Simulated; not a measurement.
**CH₄ClFSeSi: two torsions**

Aim: map the energy of CH4ClFSeSi, SMILES C[Si](F)(Cl)[SeH] over two coordinates, and find its wells, ridges and stiffness.

Method: RHF/def2-SVP; program: unnamed code.

## Step 1: Where the work starts

SMILES `C[Si](F)(Cl)[SeH]`, 9 atoms, charge 0, spin multiplicity 1.

Atoms are counted from 1 here; the program's logs count them from 0.

Bond lengths: C1–Si2 1.862 Å, C1–H6 1.109 Å, C1–H7 1.109 Å, C1–H8 1.107 Å, Si2–F3 1.638 Å, Si2–Cl4 2.072 Å, Si2–Se5 2.280 Å, Se5–H9 1.488 Å. Angles: Si2–C1–H6 109.9°, Si2–C1–H7 110.6°, Si2–C1–H8 110.0°, H6–C1–H7 108.6°, H6–C1–H8 108.9°, H7–C1–H8 108.7°, C1–Si2–F3 107.9°, C1–Si2–Cl4 110.7°, C1–Si2–Se5 115.1°, F3–Si2–Cl4 107.5°, F3–Si2–Se5 110.4°, Cl4–Si2–Se5 105.0°, Si2–Se5–H9 91.6°.

Geometry (Å):

| atom | x (Å) | y (Å) | z (Å) |
| --- | --- | --- | --- |
| C1 | -0.74802 | -0.95442 | -0.10697 |
| Si2 | 0.68449 | 0.22787 | -0.24401 |
| F3 | 1.92954 | -0.38813 | 0.62419 |
| Cl4 | 1.31432 | 0.38798 | -2.21149 |
| Se5 | 0.24147 | 2.36694 | 0.40985 |
| H6 | -0.44182 | -1.96099 | -0.45639 |
| H7 | -1.08927 | -1.03395 | 0.94475 |
| H8 | -1.59312 | -0.60010 | -0.72861 |
| H9 | -0.20909 | 1.90849 | 1.75158 |

This geometry comes from a loose relaxation at PBE in a small basis, which is not shown.

## Step 2: The minimum at this level

The input, input.yaml:

```yaml
crystal:
  periodic: [false, false, false]
  atoms:
    - { symbol: C, position_ang: [-0.748024, -0.954415, -0.106965] }
    - { symbol: Si, position_ang: [0.684485, 0.22787, -0.244008] }
    - { symbol: F, position_ang: [1.929543, -0.388132, 0.624186] }
    - { symbol: Cl, position_ang: [1.314324, 0.387976, -2.211492] }
    - { symbol: Se, position_ang: [0.241473, 2.366944, 0.409853] }
    - { symbol: H, position_ang: [-0.441819, -1.960987, -0.456393] }
    - { symbol: H, position_ang: [-1.089273, -1.033949, 0.944749] }
    - { symbol: H, position_ang: [-1.593117, -0.600095, -0.72861] }
    - { symbol: H, position_ang: [-0.209093, 1.908488, 1.751579] }
basis:
  gaussian: { orbitals: def2-SVP }
hamiltonian:
  xc: hf
output:
  forces: true
relax:
  f_tol: 0.003
  max_steps: 120
```

Launch:

```bash
$ dft run input.yaml --threads 1 --pin off --max-ram 2560MiB --backend cpu --events-out ev --progress --plain --runs-dir out
```

Output, shortened:

```text
Warning: RAYON_NUM_THREADS=1 ignored (pool sized by the plan → 1); use --threads N
[...]
Functional definition: HF
[...]
1189 factors; integrals over basis functions are off by at most 4.2e-4 eV
[...]
mean field -89455.47013862 eV, -3287.4278924987 hartree, gradient 2.7e-5 eV, S^2 0.000000; 0 other end points of the search recorded, 0 dependent functions left out
[...]
reference -89455.47013862 eV, -3287.4278924987 hartree; 42, 42 occupied and 74, 74 virtual orbitals, 1189 factors
relax step   1: F+E_penalty+E_count = -89455.47013862 eV  Δ(F+E_penalty+E_count) = +0.000e0 eV  max|allowed force component| = 8.919e-1 eV/Å  Δτ_max = 0.0000 Å  (34 SCF iters, accepted)
[...]
relax step   4: F+E_penalty+E_count = -89455.52578029 eV  Δ(F+E_penalty+E_count) = -2.364e-3 eV  max|allowed force component| = 9.317e-2 eV/Å  Δτ_max = 0.0141 Å  (35 SCF iters, accepted)
[...]
relax step   7: F+E_penalty+E_count = -89455.52615358 eV  Δ(F+E_penalty+E_count) = -7.295e-5 eV  max|allowed force component| = 6.210e-3 eV/Å  Δτ_max = 0.0139 Å  (35 SCF iters, accepted)
[...]
relax step  10: F+E_penalty+E_count = -89455.52617497 eV  Δ(F+E_penalty+E_count) = -3.875e-6 eV  max|allowed force component| = 3.027e-3 eV/Å  Δτ_max = 0.0036 Å  (26 SCF iters, accepted)
[...]
relax step  11: F+E_penalty+E_count = -89455.52617407 eV  Δ(F+E_penalty+E_count) = +9.019e-7 eV  max|allowed force component| = 3.072e-3 eV/Å  Δτ_max = 0.0007 Å  (23 SCF iters, rejected (line search))
[...]
relax step  12: F+E_penalty+E_count = -89455.52617545 eV  Δ(F+E_penalty+E_count) = -4.790e-7 eV  max|allowed force component| = 1.535e-4 eV/Å  Δτ_max = 0.0004 Å  (22 SCF iters, accepted)
1189 factors; integrals over basis functions are off by at most 4.1e-4 eV
mean field -89455.52617545 eV, -3287.4299518145 hartree, gradient 2.8e-5 eV, S^2 0.000000; 1 other end points of the search recorded, 0 dependent functions left out
[...]
reference -89455.52617545 eV, -3287.4299518145 hartree; 42, 42 occupied and 74, 74 virtual orbitals, 1189 factors
Total energy: -89455.52617545 eV, -3287.4299518145 hartree
Atom 0 at    -0.747040    -0.956350    -0.114369 Å, force     0.000113     0.000025     0.000112 eV/Å
Atom 1 at     0.676233     0.224596    -0.251629 Å, force    -0.000050    -0.000094     0.000139 eV/Å
Atom 2 at     1.890863    -0.374004     0.610137 Å, force    -0.000113    -0.000015    -0.000061 eV/Å
Atom 3 at     1.330056     0.375567    -2.196651 Å, force    -0.000040    -0.000020    -0.000021 eV/Å
Atom 4 at     0.230729     2.345615     0.424940 Å, force    -0.000034     0.000154     0.000012 eV/Å
Atom 5 at    -0.443825    -1.946317    -0.461260 Å, force    -0.000007    -0.000034    -0.000063 eV/Å
Atom 6 at    -1.072598    -1.041936     0.924449 Å, force    -0.000011     0.000049    -0.000042 eV/Å
Atom 7 at    -1.591531    -0.617669    -0.715467 Å, force     0.000086    -0.000022    -0.000053 eV/Å
Atom 8 at    -0.184388     1.944200     1.762749 Å, force     0.000055    -0.000043    -0.000022 eV/Å
Dipole moment:    -0.478216    -0.186639     0.200869 e Å
```

Wall time 55 s (1 thread of Arm Neoverse V1, shared host); peak memory 0.28 GiB.

Step by step:

| step | energy from step 1 (eV) | largest force component (eV/Å) |
| --- | --- | --- |
| 1 | 0.0000 | 0.8919 |
| 2 | -0.0299 | 0.6377 |
| 3 | -0.0533 | 0.2645 |
| 4 | -0.0556 | 0.0932 |
| 5 | -0.0559 | 0.0129 |
| 6 | -0.0559 | 0.0052 |
| 7 | -0.0560 | 0.0062 |
| 8 | -0.0559 | 0.0674 |
| 9 | -0.0560 | 0.0033 |
| 10 | -0.0560 | 0.0030 |
| 11 | -0.0560 | 0.0031 |
| 12 | -0.0560 | 0.0002 |

Distances of close pairs at the start and the end, largest changes first:

| bond | before (Å) | after (Å) | change (Å) |
| --- | --- | --- | --- |
| Si2–F3 | 1.638 | 1.605 | -0.033 |
| Se5–H9 | 1.488 | 1.457 | -0.031 |
| C1–H8 | 1.107 | 1.090 | -0.017 |
| C1–H6 | 1.109 | 1.092 | -0.017 |
| C1–H7 | 1.109 | 1.092 | -0.017 |
| Si2–Cl4 | 2.072 | 2.058 | -0.015 |
| Si2–Se5 | 2.280 | 2.270 | -0.010 |
| C1–Si2 | 1.862 | 1.855 | -0.008 |

## Step 3: Plan of the scan

- dihedral C1–Si2–Se5–H9: 12 values from −180 to 150 °, periodic
- dihedral H6–C1–Si2–Se5: 13 values from 90 to 270 °

Nothing else is relaxed (all other coordinates rigid). Energies count from the relaxed molecule at the same level. Points are written as (first, second).

Of the runs on the grid, 3 are shown in the steps below; the others differ only in the two coordinates.

## Step 4: Grid point (60°, 180°)

The input, input.yaml:

```yaml
crystal:
  periodic: [false, false, false]
  atoms:
    - { symbol: C, position_ang: [-0.74704, -0.95635, -0.114369] }
    - { symbol: Si, position_ang: [0.676233, 0.224596, -0.251629] }
    - { symbol: F, position_ang: [1.891688, -0.375232, 0.608118] }
    - { symbol: Cl, position_ang: [1.328047, 0.377931, -2.19714] }
    - { symbol: Se, position_ang: [0.231692, 2.344817, 0.428067] }
    - { symbol: H, position_ang: [-0.443825, -1.946317, -0.46126] }
    - { symbol: H, position_ang: [-1.072598, -1.041936, 0.924449] }
    - { symbol: H, position_ang: [-1.591531, -0.617669, -0.715467] }
    - { symbol: H, position_ang: [-0.109726, 1.949698, 1.7884] }
basis:
  gaussian: { orbitals: def2-SVP }
hamiltonian:
  xc: hf
output:
  forces: true
```

Launch:

```bash
$ dft run input.yaml --threads 1 --pin off --max-ram 2560MiB --backend cpu --events-out ev --progress --plain --runs-dir out
```

Output, shortened:

```text
Warning: RAYON_NUM_THREADS=1 ignored (pool sized by the plan → 1); use --threads N
[...]
[... 1 set-up line as earlier in the session ...]
[...]
1113 factors; integrals over basis functions are off by at most 1.1e-3 eV
[...]
mean field -89455.52574539 eV, -3287.4299360098 hartree, gradient 2.3e-5 eV, S^2 0.000000; 0 other end points of the search recorded, 0 dependent functions left out
[...]
reference -89455.52574539 eV, -3287.4299360098 hartree; 42, 42 occupied and 74, 74 virtual orbitals, 1113 factors
Total energy: -89455.52574539 eV, -3287.4299360098 hartree
Atom 0 at    -0.747040    -0.956350    -0.114369 Å, force     0.006598    -0.006661    -0.003470 eV/Å
Atom 1 at     0.676233     0.224596    -0.251629 Å, force     0.002765    -0.004412    -0.003813 eV/Å
Atom 2 at     1.891688    -0.375232     0.608118 Å, force    -0.002711     0.006877     0.007794 eV/Å
Atom 3 at     1.328047     0.377931    -2.197140 Å, force    -0.009870    -0.001369    -0.003816 eV/Å
Atom 4 at     0.231692     2.344817     0.428067 Å, force     0.013079     0.004816     0.006346 eV/Å
Atom 5 at    -0.443825    -1.946317    -0.461260 Å, force    -0.001681    -0.001318    -0.000945 eV/Å
Atom 6 at    -1.072598    -1.041936     0.924449 Å, force     0.000090     0.003025    -0.000506 eV/Å
Atom 7 at    -1.591531    -0.617669    -0.715467 Å, force    -0.000251     0.001206     0.000953 eV/Å
Atom 8 at    -0.109726     1.949698     1.788400 Å, force    -0.008020    -0.002164    -0.002543 eV/Å
Dipole moment:    -0.470652    -0.185629     0.204219 e Å
```

It took 3.2 s on 1 thread of Arm Neoverse V1, shared host; peak memory 0.24 GiB.

Energy on the map's scale: 0.041 kJ/mol.

## Step 5: Grid point (0°, 120°)

The input, input.yaml:

```yaml
crystal:
  periodic: [false, false, false]
  atoms:
    - { symbol: C, position_ang: [-0.74704, -0.95635, -0.114369] }
    - { symbol: Si, position_ang: [0.676233, 0.224596, -0.251629] }
    - { symbol: F, position_ang: [1.035234, 0.72915, 1.229192] }
    - { symbol: Cl, position_ang: [2.349918, -0.713818, -0.994288] }
    - { symbol: Se, position_ang: [0.311095, 2.013213, -1.601616] }
    - { symbol: H, position_ang: [-0.443825, -1.946317, -0.46126] }
    - { symbol: H, position_ang: [-1.072598, -1.041936, 0.924449] }
    - { symbol: H, position_ang: [-1.591531, -0.617669, -0.715467] }
    - { symbol: H, position_ang: [-1.045125, 1.608362, -1.947962] }
basis:
  gaussian: { orbitals: def2-SVP }
hamiltonian:
  xc: hf
output:
  forces: true
```

Launch:

```bash
$ dft run input.yaml --threads 1 --pin off --max-ram 2560MiB --backend cpu --events-out ev --progress --plain --runs-dir out
```

Output, shortened:

```text
Warning: RAYON_NUM_THREADS=1 ignored (pool sized by the plan → 1); use --threads N
[...]
[... 1 set-up line as earlier in the session ...]
[...]
1114 factors; integrals over basis functions are off by at most 1.1e-3 eV
[...]
mean field -89455.37752743 eV, -3287.4244891003 hartree, gradient 2.4e-5 eV, S^2 0.000000; 0 other end points of the search recorded, 0 dependent functions left out
[...]
reference -89455.37752743 eV, -3287.4244891003 hartree; 42, 42 occupied and 74, 74 virtual orbitals, 1114 factors
Total energy: -89455.37752743 eV, -3287.4244891003 hartree
Atom 0 at    -0.747040    -0.956350    -0.114369 Å, force    -0.169985    -0.147126    -0.119078 eV/Å
Atom 1 at     0.676233     0.224596    -0.251629 Å, force     0.039657    -0.012585    -0.009613 eV/Å
Atom 2 at     1.035234     0.729150     1.229192 Å, force     0.163394     0.063347    -0.078035 eV/Å
Atom 3 at     2.349918    -0.713818    -0.994288 Å, force     0.182973    -0.110676     0.179913 eV/Å
Atom 4 at     0.311095     2.013213    -1.601616 Å, force    -0.186754     0.143911    -0.016716 eV/Å
Atom 5 at    -0.443825    -1.946317    -0.461260 Å, force    -0.067244     0.042869    -0.008052 eV/Å
Atom 6 at    -1.072598    -1.041936     0.924449 Å, force     0.046873     0.068119    -0.018975 eV/Å
Atom 7 at    -1.591531    -0.617669    -0.715467 Å, force    -0.052758    -0.109029     0.027945 eV/Å
Atom 8 at    -1.045125     1.608362    -1.947962 Å, force     0.043844     0.061169     0.042611 eV/Å
Dipole moment:    -0.551986    -0.238211    -0.124985 e Å
```

Wall time 3.3 s (1 thread of Arm Neoverse V1, shared host); peak memory 0.24 GiB.

On the map this point reads 14.3 kJ/mol.

## Step 6: The run at (90°, 165°)

The input, input.yaml:

```yaml
crystal:
  periodic: [false, false, false]
  atoms:
    - { symbol: C, position_ang: [-0.74704, -0.95635, -0.114369] }
    - { symbol: Si, position_ang: [0.676233, 0.224596, -0.251629] }
    - { symbol: F, position_ang: [1.732804, -0.150162, 0.897067] }
    - { symbol: Cl, position_ang: [1.642952, 0.014843, -2.055748] }
    - { symbol: Se, position_ang: [0.11927, 2.41987, -0.09193] }
    - { symbol: H, position_ang: [-0.443825, -1.946317, -0.46126] }
    - { symbol: H, position_ang: [-1.072598, -1.041936, 0.924449] }
    - { symbol: H, position_ang: [-1.591531, -0.617669, -0.715467] }
    - { symbol: H, position_ang: [0.280032, 2.464062, 1.355618] }
basis:
  gaussian: { orbitals: def2-SVP }
hamiltonian:
  xc: hf
output:
  forces: true
```

Launch:

```bash
$ dft run input.yaml --threads 1 --pin off --max-ram 2560MiB --backend cpu --events-out ev --progress --plain --runs-dir out
```

Output, shortened:

```text
Warning: RAYON_NUM_THREADS=1 ignored (pool sized by the plan → 1); use --threads N
[...]
[... 1 set-up line as earlier in the session ...]
[...]
1113 factors; integrals over basis functions are off by at most 1.5e-3 eV
[...]
mean field -89455.48329091 eV, -3287.4283758368 hartree, gradient 2.3e-5 eV, S^2 0.000000; 0 other end points of the search recorded, 0 dependent functions left out
[...]
reference -89455.48329091 eV, -3287.4283758368 hartree; 42, 42 occupied and 74, 74 virtual orbitals, 1113 factors
Total energy: -89455.48329091 eV, -3287.4283758368 hartree
Atom 0 at    -0.747040    -0.956350    -0.114369 Å, force     0.022637    -0.067853    -0.061262 eV/Å
Atom 1 at     0.676233     0.224596    -0.251629 Å, force     0.041555    -0.067895    -0.035054 eV/Å
Atom 2 at     1.732804    -0.150162     0.897067 Å, force     0.000085     0.102223     0.036194 eV/Å
Atom 3 at     1.642952     0.014843    -2.055748 Å, force    -0.046582    -0.091028    -0.066445 eV/Å
Atom 4 at     0.119270     2.419870    -0.091930 Å, force     0.060092     0.118649     0.143729 eV/Å
Atom 5 at    -0.443825    -1.946317    -0.461260 Å, force    -0.019991    -0.009628     0.014950 eV/Å
Atom 6 at    -1.072598    -1.041936     0.924449 Å, force     0.003711     0.056474    -0.002114 eV/Å
Atom 7 at    -1.591531    -0.617669    -0.715467 Å, force    -0.000943    -0.021396    -0.015234 eV/Å
Atom 8 at     0.280032     2.464062     1.355618 Å, force    -0.060564    -0.019545    -0.014766 eV/Å
Dipole moment:    -0.422697    -0.135988     0.180772 e Å
```

It took 3.2 s on 1 thread of Arm Neoverse V1, shared host; peak memory 0.24 GiB.

On the map this point reads 4.1 kJ/mol.

## Step 7: All points together

156 points were computed. Energies in kJ/mol, from the relaxed molecule at the same level:

```tsv
dihedral H6–C1–Si2–Se5 (°) ↓, dihedral C1–Si2–Se5–H9 (°) →	−180	−150	−120	−90	−60	−30	0	30	60	90	120	150
270	5.8	6.1	8.4	8.9	9.6	11.8	10.6	5.6	3.5	6.6	9.8	8.6
255	7.8	8.1	10.7	11.5	12.1	14.2	13.2	8.1	5.9	9.2	12.4	10.8
240	8.6	8.8	11.6	12.6	13.2	15.1	14.3	9.2	6.9	10.4	13.7	12.0
225	7.8	7.7	10.3	11.5	12.3	14.0	13.2	8.3	5.9	9.4	13.0	11.4
210	5.8	5.4	7.8	9.0	10.0	11.6	10.6	5.9	3.5	6.9	10.8	9.4
195	3.9	3.4	5.5	6.4	7.5	9.2	8.1	3.4	1.0	4.4	8.2	7.2
180	3.0	2.7	4.6	5.4	6.4	8.3	7.0	2.3	0.0	3.2	6.9	6.1
165	3.8	3.8	5.8	6.4	7.3	9.3	8.0	3.2	1.0	4.1	7.6	6.6
150	5.7	6.0	8.3	8.9	9.7	11.8	10.5	5.5	3.5	6.6	9.9	8.6
135	7.8	8.0	10.7	11.5	12.2	14.2	13.2	8.0	5.9	9.2	12.5	10.9
120	8.7	8.8	11.5	12.6	13.3	15.2	14.3	9.2	6.9	10.4	13.8	12.1
105	7.9	7.7	10.3	11.6	12.4	14.1	13.3	8.4	5.9	9.5	13.2	11.6
90	6.0	5.5	7.8	9.0	10.1	11.7	10.7	6.0	3.5	7.0	10.9	9.6
```

The largest force on an atom (eV/Å) at each point:

```
dihedral H6–C1–Si2–Se5 (°) ↓, dihedral C1–Si2–Se5–H9 (°) →  −180  −150  −120   −90   −60   −30     0    30    60    90   120   150
                                                       270  0.35  0.33  0.25  0.36  0.47  0.42  0.28  0.27  0.21  0.21  0.36  0.41
                                                       255  0.33  0.34  0.27  0.37  0.47  0.42  0.30  0.30  0.26  0.24  0.36  0.41
                                                       240  0.33  0.31  0.28  0.36  0.47  0.42  0.31  0.30  0.28  0.26  0.36  0.41
                                                       225  0.34  0.29  0.27  0.34  0.46  0.41  0.29  0.24  0.23  0.22  0.35  0.41
                                                       210  0.34  0.29  0.27  0.32  0.45  0.40  0.29  0.16  0.13  0.19  0.34  0.40
                                                       195  0.34  0.28  0.26  0.31  0.44  0.40  0.28  0.13  0.04  0.18  0.34  0.41
                                                       180  0.32  0.27  0.25  0.32  0.45  0.41  0.27  0.11  0.02  0.18  0.34  0.41
                                                       165  0.32  0.26  0.25  0.34  0.46  0.42  0.25  0.11  0.04  0.20  0.35  0.41
                                                       150  0.31  0.26  0.25  0.36  0.47  0.42  0.25  0.14  0.12  0.21  0.36  0.41
                                                       135  0.32  0.27  0.25  0.36  0.47  0.42  0.26  0.20  0.20  0.23  0.36  0.41
                                                       120  0.33  0.28  0.26  0.36  0.47  0.41  0.28  0.23  0.23  0.26  0.36  0.41
                                                       105  0.34  0.29  0.27  0.33  0.46  0.41  0.29  0.20  0.20  0.22  0.35  0.40
                                                        90  0.34  0.29  0.27  0.32  0.44  0.40  0.29  0.17  0.14  0.19  0.34  0.40
```

The dipole moment (D) at each point:

```tsv
dihedral H6–C1–Si2–Se5 (°) ↓, dihedral C1–Si2–Se5–H9 (°) →	−180	−150	−120	−90	−60	−30	0	30	60	90	120	150
270	1.55	1.71	2.03	2.37	2.65	2.87	2.95	2.85	2.62	2.31	1.93	1.63
255	1.55	1.71	2.03	2.37	2.66	2.87	2.95	2.85	2.63	2.31	1.93	1.63
240	1.56	1.71	2.02	2.37	2.66	2.87	2.95	2.85	2.63	2.32	1.94	1.63
225	1.56	1.71	2.02	2.37	2.66	2.87	2.95	2.85	2.63	2.32	1.94	1.63
210	1.55	1.71	2.02	2.37	2.66	2.87	2.95	2.85	2.62	2.32	1.94	1.63
195	1.55	1.71	2.02	2.37	2.66	2.87	2.95	2.85	2.62	2.31	1.94	1.63
180	1.55	1.71	2.02	2.37	2.66	2.87	2.95	2.85	2.62	2.31	1.93	1.63
165	1.55	1.71	2.02	2.37	2.65	2.87	2.95	2.85	2.62	2.30	1.93	1.63
150	1.55	1.71	2.02	2.37	2.65	2.86	2.95	2.85	2.62	2.30	1.93	1.62
135	1.55	1.71	2.02	2.37	2.65	2.86	2.95	2.85	2.62	2.31	1.93	1.62
120	1.55	1.71	2.02	2.37	2.66	2.86	2.95	2.85	2.62	2.31	1.93	1.63
105	1.55	1.71	2.02	2.37	2.66	2.87	2.95	2.85	2.62	2.31	1.93	1.63
90	1.55	1.71	2.02	2.37	2.66	2.87	2.95	2.85	2.62	2.31	1.93	1.63
```

Energy (kJ/mol) at eleven even steps along the easiest path on the interpolated surface, from (60°, 180°): 0.0, 0.3, 1.8, 4.0, 6.0, 7.1, 6.8, 5.5, 3.9, 2.8, 2.4.

## Step 8: Outcome

| quantity | value |
| --- | --- |
| lowest point | (60°, 180°), 0.041 kJ/mol |
| highest computed point | (−30°, 120°), 15.1 kJ/mol above the lowest |
| largest force on an atom (eV/Å) | 0.02 at (60°, 180°) to 0.47 at (−60°, 255°); 0.02 at the lowest point |
| dipole moment (D) | 1.55 at (−180°, 150°) to 2.95 at (0°, 225°); 2.62 at the lowest point |
| time for the whole task | 10 min on 1 thread, shared host |

What this shows: The lowest computed point is at (60°, 180°), 0.041 kJ/mol from the relaxed molecule at the same level. A higher local minimum lies near (−150°, 180°) (2.7 kJ/mol above the lowest at that grid point). The highest computed point, (−30°, 120°), lies 15.1 kJ/mol above the lowest. On the interpolated surface the easiest way out of the lowest well to the well at (−150°, 180°) passes a barrier of about 7.1 kJ/mol. Round the minimum the two coordinates are nearly uncoupled.
